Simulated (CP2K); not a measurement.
# GFN2-xTB run of BSiH4OF (SMILES OB(F)[SiH3]), part 2 of 2

CP2K 2026.2.

## Step 3: The doublet anion at the same level

The input, molecule.xyz:

```xyz
8

O      1.705210     0.563520    -0.788010
B      0.958810    -0.256500    -0.037020
F      1.677230    -1.245940     0.507680
Si    -0.990320    -0.137100     0.317890
H      1.288800     1.303600    -1.225050
H     -1.296900     0.574910     1.565750
H     -1.674520     0.629830    -0.738700
H     -1.668310    -1.432330     0.397460
```

The input, run.inp:

```
&FORCE_EVAL
  METHOD QUICKSTEP
  &DFT
    CHARGE -1
    MULTIPLICITY 2
    UNRESTRICTED_KOHN_SHAM T
    &QS
      METHOD XTB
      EPS_DEFAULT 1.0E-10
      &XTB
        GFN_TYPE TBLITE
        &TBLITE
          METHOD GFN2
        &END
        CHECK_ATOMIC_CHARGES F
      &END
    &END
    &POISSON
      PERIODIC NONE
      POISSON_SOLVER ANALYTIC
    &END
    &SCF
      SCF_GUESS ATOMIC
      EPS_SCF 1.0E-06
      MAX_SCF 150
      ADDED_MOS 2
      &DIAGONALIZATION
        ALGORITHM STANDARD
      &END
      &MIXING
        METHOD DIRECT_P_MIXING
        ALPHA 0.4
      &END
      &SMEAR ON
        METHOD FERMI_DIRAC
        ELECTRONIC_TEMPERATURE [K] 300
      &END
    &END
    &PRINT
      &MOMENTS
        PERIODIC F
        REFERENCE COM
        MAX_MOMENT 1
      &END
      &MO ON
        ENERGIES T
        OCCUPATION_NUMBERS T
        NDIGITS 6
        &EACH
          QS_SCF 0
        &END
        ADD_LAST NUMERIC
      &END
      &HIRSHFELD OFF
      &END
    &END
  &END
  &SUBSYS
    &CELL
      ABC 15.4 14.7 14.8
      PERIODIC NONE
    &END
    &TOPOLOGY
      COORD_FILE_NAME molecule.xyz
      COORD_FILE_FORMAT XYZ
      &CENTER_COORDINATES
      &END
    &END
  &END
  &PRINT
    &FORCES ON
    &END
  &END
&END

&GLOBAL
  PROJECT run
  RUN_TYPE ENERGY_FORCE
  PRINT_LEVEL MEDIUM
&END
```

Run with:

```sh
$ OMP_NUM_THREADS=1 cp2k.psmp run.inp > run.out
```

The program printed:

```text
CP2K| version string:                                       CP2K version 2026.2
 CP2K| Input file name                                                   run.inp

 GLOBAL| Basis set file name                                           BASIS_SET
 GLOBAL| Potential file name                                           POTENTIAL
 GLOBAL| Coordinate file name                                       molecule.xyz
 GLOBAL| Method name                                                        CP2K
 GLOBAL| Project name                                                        run
 GLOBAL| Run type                                                   ENERGY_FORCE
 GLOBAL| FFT library                                                       FFTW3
 GLOBAL| Diagonalization library                                       ScaLAPACK
 GLOBAL| Global print level                                               MEDIUM
 GLOBAL| Total number of message passing processes                             1
 GLOBAL| Number of threads for this process                                    1
 GLOBAL| CPU model name                          AMD EPYC 7R43 64-Core Processor

 CELL| Volume [angstrom^3]:                                          3350.424000
 CELL| Vector a [angstrom]:      15.400     0.000     0.000   |a| =    15.400000
 CELL| Vector b [angstrom]:       0.000    14.700     0.000   |b| =    14.700000
 CELL| Vector c [angstrom]:       0.000     0.000    14.800   |c| =    14.800000
 CELL| Angle (b,c), alpha [degree]:                                    90.000000
 CELL| Angle (a,c), beta  [degree]:                                    90.000000
 CELL| Angle (a,b), gamma [degree]:                                    90.000000
 CELL| Numerically orthorhombic:                                             YES
 CELL| Periodicity                                                          NONE

 GENERATE|  Preliminary Number of Bonds generated:                             0
 GENERATE|  Achieved consistency in connectivity generation.

                  #####   #####        #     #   #     #       #
                 #     # #     #      #    ##### #     #   # #####  ####
                 #     # #           #       #   ###   #       #   #    #
                 #     #  #####     #        #   #  #  #   #   #   ######
                 #   # #       #   #         #   #   # #   #   #   #
                 #    #  #     #  #          #   #  #  # # #   #    #   #
                  #### #  #####  #           #   ###   ##  #   #     ###

                                   GFN2-xTB
                                 Version 0.0

 xTB| Parameter file                                             xTB1_parameters
 xTB| Basis expansion STO-NG                                                   6
 xTB| Basis expansion STO-NG for Hydrogen                                      4
 xTB| Repulsive pair potential accuracy                               0.1000E-09
 xTB| Repulsive enhancement factor                                      0.000000
 xTB| Halogen interaction potential                                            T
 xTB| Halogen interaction potential cutoff radius                         20.000
 xTB| Nonbonded interactions                                                   F
 xTB| vdW potential type:                                              DFTD3(BJ)
 xTB| D3 Dispersion: Parameter                                         dftd3.dat
 xTB| Huckel constants ks kp kd                        1.850     2.250     2.000
 xTB| Huckel constants ksp k2sh                                  2.080     2.850
 xTB| Mataga-Nishimoto exponent                                            2.000
 xTB| Repulsion potential exponent                                         1.500
 xTB| Coordination number scaling kcn(s) kcn(p) kc     0.006    -0.003    -0.005
 xTB| Electronegativity scaling                                           -0.007
 xTB| Halogen potential scaling kxr kx2                          1.300     0.440
 xTB| SCC mixer:                                                       AUTO
 xTB| tblite accuracy:                                                 1.000E+00
 xTB| tblite SCC mixer damping:                                            0.400
 xTB| tblite SCC mixer iterations:                                           250
 xTB| tblite SCC mixer memory:                                               250
 xTB| tblite SCC mixer solver:                                         GVD
 xTB| tblite SCC mixer omega0:                                         1.000E-02
 xTB| tblite SCC mixer min weight:                                     1.000E+00
 xTB| tblite SCC mixer max weight:                                     1.000E+05
 xTB| tblite SCC mixer weight factor:                                  1.000E-02

 ATOMIC KIND INFORMATION

  1. Atomic kind: O                                     Number of atoms:       1

     Orbital Basis Set                                                 O _STO-4G

       Number of orbital shell sets:                                           2
       Number of orbital shells:                                               2
       Number of primitive Cartesian functions:                                8
       Number of Cartesian basis functions:                                    4
       Number of spherical basis functions:                                    4
       Norm type:                                                              3

     AE Potential information for                                         Oxygen
       Gaussian exponent of the core charge distribution:               3.753049
       Electronic configuration (s p d ...):                       2   4   0   0

[... 134 lines left out ...]
 Number of orbital functions:                                                 25
 Number of independent orbital functions:                                     25

 SCF WAVEFUNCTION OPTIMIZATION

  Step     Update method      Time    Convergence         Total energy    Change
  ------------------------------------------------------------------------------
     1 TBLite/Diag 0.40E+00    0.0     0.22697974       -13.7760988689 -1.38E+01
     2 TBLite/Diag 0.40E+00    0.0     0.21608555       -13.9500706689 -1.74E-01
     3 TBLite/Diag 0.40E+00    0.0     0.18553129       -13.9611821286 -1.11E-02
     4 TBLite/Diag 0.40E+00    0.0     0.06315662       -13.9843558365 -2.32E-02
     5 TBLite/Diag 0.40E+00    0.0     0.01596713       -13.9859902360 -1.63E-03
     6 TBLite/Diag 0.40E+00    0.0     0.01016686       -13.9864029985 -4.13E-04
     7 TBLite/Diag 0.40E+00    0.0     0.00096645       -13.9864141859 -1.12E-05
     8 TBLite/Diag 0.40E+00    0.0     0.00064840       -13.9864154855 -1.30E-06
     9 TBLite/Diag 0.40E+00    0.0     0.00003851       -13.9864154859 -3.59E-10
    10 TBLite/Diag 0.40E+00    0.0     0.00008006       -13.9864154978 -1.19E-08
    11 TBLite/Diag 0.40E+00    0.0     0.00001217       -13.9864154980 -2.77E-10
    12 TBLite/Diag 0.40E+00    0.0     0.00000576       -13.9864154981 -1.20E-10
    13 TBLite/Diag 0.40E+00    0.0     0.00000184       -13.9864154982 -1.63E-11
    14 TBLite/Diag 0.40E+00    0.0     0.00000030       -13.9864154982 -8.60E-13

  *** SCF run converged in    14 steps ***

  Core Hamiltonian energy:                                    -14.24533499990662
  Repulsive potential energy:                                   0.08005386778629
  Electrostatic energy:                                         0.18773709135517
  Self-consistent dispersion energy:                           -0.00523868919338
  Non-self consistent dispersion energy:                        0.00000184435647
  Correction for halogen bonding:                               0.00000000000000
  Electronic entropic energy:                                  -0.00001416423475
  Fermi energy:                                                 0.02051831917756

  Total energy:                                               -13.98641549816570
  Total energy (extrapolated to T->0):                        -13.98640841604832

 MULLIKEN POPULATION ANALYSIS

 # Atom  Element  Kind  Atomic population (alpha,beta)   Net charge  Spin moment
      1   O          1           3.287459     3.249019    -0.536478     0.038439
      2   B          2           1.578274     1.145491     0.276235     0.432783
      3   F          3           3.713120     3.700649    -0.413769     0.012470
[... 4 lines of this table left out ...]
      8   H          5           0.621893     0.627196    -0.249088    -0.005303
 # Total charge and spin        12.999065    12.000935    -1.000000

 TB_DIPOLE| Dipole type                                             non-periodic
 TB_DIPOLE| Ref. Point [Bohr]      15.45120047      13.52141279      13.79700519
 TB_DIPOLE| Moment [a.u.]           0.82716597       0.39484325      -0.39941843
 TB_DIPOLE| Moment [Debye]          2.10244599       1.00359134      -1.01522029
 TB_DIPOLE| Derivative [a.u.]       0.00000000       0.00000000       0.00000000

 MO| ALPHA EIGENVALUES AND OCCUPATION NUMBERS
 MO|
 MO|  Index      Eigenvalue [a.u.]        Eigenvalue [eV]             Occupation
 MO|      1              -0.561922             -15.290677               1.000000
 MO|      2              -0.484024             -13.170956               1.000000
 MO|      3              -0.450669             -12.263331               1.000000
[... 21 lines of this table left out ...]
 MO|     25               0.949035              25.824560               0.000000
 MO| Sum:                                                              12.999065
 MO| E(Fermi):            0.020518 a.u.          0.558332 eV

 MO| BETA EIGENVALUES AND OCCUPATION NUMBERS
 MO|
 MO|  Index      Eigenvalue [a.u.]        Eigenvalue [eV]             Occupation
 MO|      1              -0.559194             -15.216448               1.000000
 MO|      2              -0.481034             -13.089608               1.000000
 MO|      3              -0.442208             -12.033087               1.000000
[... 10 lines of this table left out ...]
 MO|     14               0.075559               2.056057               0.000000
 MO| Sum:                                                              12.000935
 MO| E(Fermi):            0.020518 a.u.          0.558332 eV

 ENERGY| Total FORCE_EVAL ( QS ) energy [hartree]            -13.986415498165696

 FORCES| Atomic forces [hartree/bohr]
 FORCES|   Atom     x               y               z               |f|
 FORCES|      1  5.04396788E-02  4.24161875E-02 -3.99228176E-02   7.70527451E-02
 FORCES|      2 -1.01950443E-01 -2.68566840E-03  1.83946570E-02   1.03631409E-01
 FORCES|      3  3.16203985E-02 -3.53672841E-02  1.92275843E-02   5.11897879E-02
[... 5 lines of this table left out ...]
 FORCES| Sum     1.28369537E-16  5.03069808E-17  5.20417043E-18
 FORCES| Total atomic force                                       1.37973236E-16

 MEMORY| Estimated peak process memory [MiB]                                 189

 -------------------------------------------------------------------------------
 ----                             MULTIGRID INFO                            ----
 -------------------------------------------------------------------------------
 total grid count     :          1482              cutoff [a.u.]            1.00

 -------------------------------------------------------------------------------
 -                                                                             -
 -                                T I M I N G                                  -
 -                                                                             -
 -------------------------------------------------------------------------------
 SUBROUTINE                       CALLS  ASD         SELF TIME        TOTAL TIME
                                MAXIMUM       AVERAGE  MAXIMUM  AVERAGE  MAXIMUM
 CP2K                                 1  1.0    0.004    0.004    0.072    0.072
 qs_forces                            1  2.0    0.000    0.000    0.060    0.060
 qs_energies                          1  3.0    0.000    0.000    0.057    0.057
 scf_env_do_scf                       1  4.0    0.000    0.000    0.050    0.050
 scf_env_do_scf_inner_loop           14  5.0    0.003    0.003    0.050    0.050
 qs_scf_new_mos                      14  6.0    0.000    0.000    0.039    0.039
 cp_dbcsr_plus_fm_fm_t               32  7.9    0.000    0.000    0.023    0.023
 calculate_dm_sparse                 30  7.0    0.000    0.000    0.022    0.022
 dbcsr_multiply_generic              32  8.9    0.001    0.001    0.017    0.017
 make_m2s                            64  9.9    0.001    0.001    0.010    0.010
 copy_dbcsr_to_fm                    56  7.4    0.000    0.000    0.009    0.009
 dbcsr_complete_redistribute        119  9.2    0.004    0.004    0.008    0.008
 qs_diis_b_step                      13  7.0    0.000    0.000    0.007    0.007
 eigensolver                         29  7.0    0.001    0.001    0.007    0.007
 rebuild_ks_matrix                   15  6.8    0.000    0.000    0.006    0.006
 -------------------------------------------------------------------------------

 -------------------------------------------------------------------------------
```

It took 1.1 s on 1 thread of AMD EPYC 7R43 (Zen 3), shared host; peak memory 0.18 GiB.

## Step 4: Summary of results

What follows sums up all 2 parts.

At GFN2-xTB:

| quantity | value |
| --- | --- |
| singlet BSiH4OF: total energy | -13.87397 Eh |
| singlet BSiH4OF: dipole moment (from atomic charges alone) | 2.59 D |
| singlet BSiH4OF: HOMO energy | -10.53 eV |
| singlet BSiH4OF: LUMO energy | -6.52 eV |
| singlet BSiH4OF: HOMO–LUMO gap | 4.00 eV |
| singlet BSiH4OF: largest force on an atom | 0.023 eV/Å |
| doublet anion: total energy | -13.98642 Eh |
| doublet anion: HOMO energy (highest over α and β) | 0.38 eV |
| doublet anion: LUMO energy (lowest over α and β) | 0.74 eV |
| doublet anion: largest force on an atom | 5.329 eV/Å |
| vertical electron affinity (to the doublet anion) | 3.060 eV |

A minimal valence basis can't be trusted even for the sign of an electron affinity. xTB total energies overstate such differences by several eV unless an empirical shift is taken off; none is applied here. The dipole (singlet BSiH4OF) comes from point charges on the atoms alone, without atomic dipoles, so it is partial. The HOMO (doublet anion) lies at positive energy, 0.38 eV: the electron is unbound at this level or held by a compact basis; values depend on the basis.
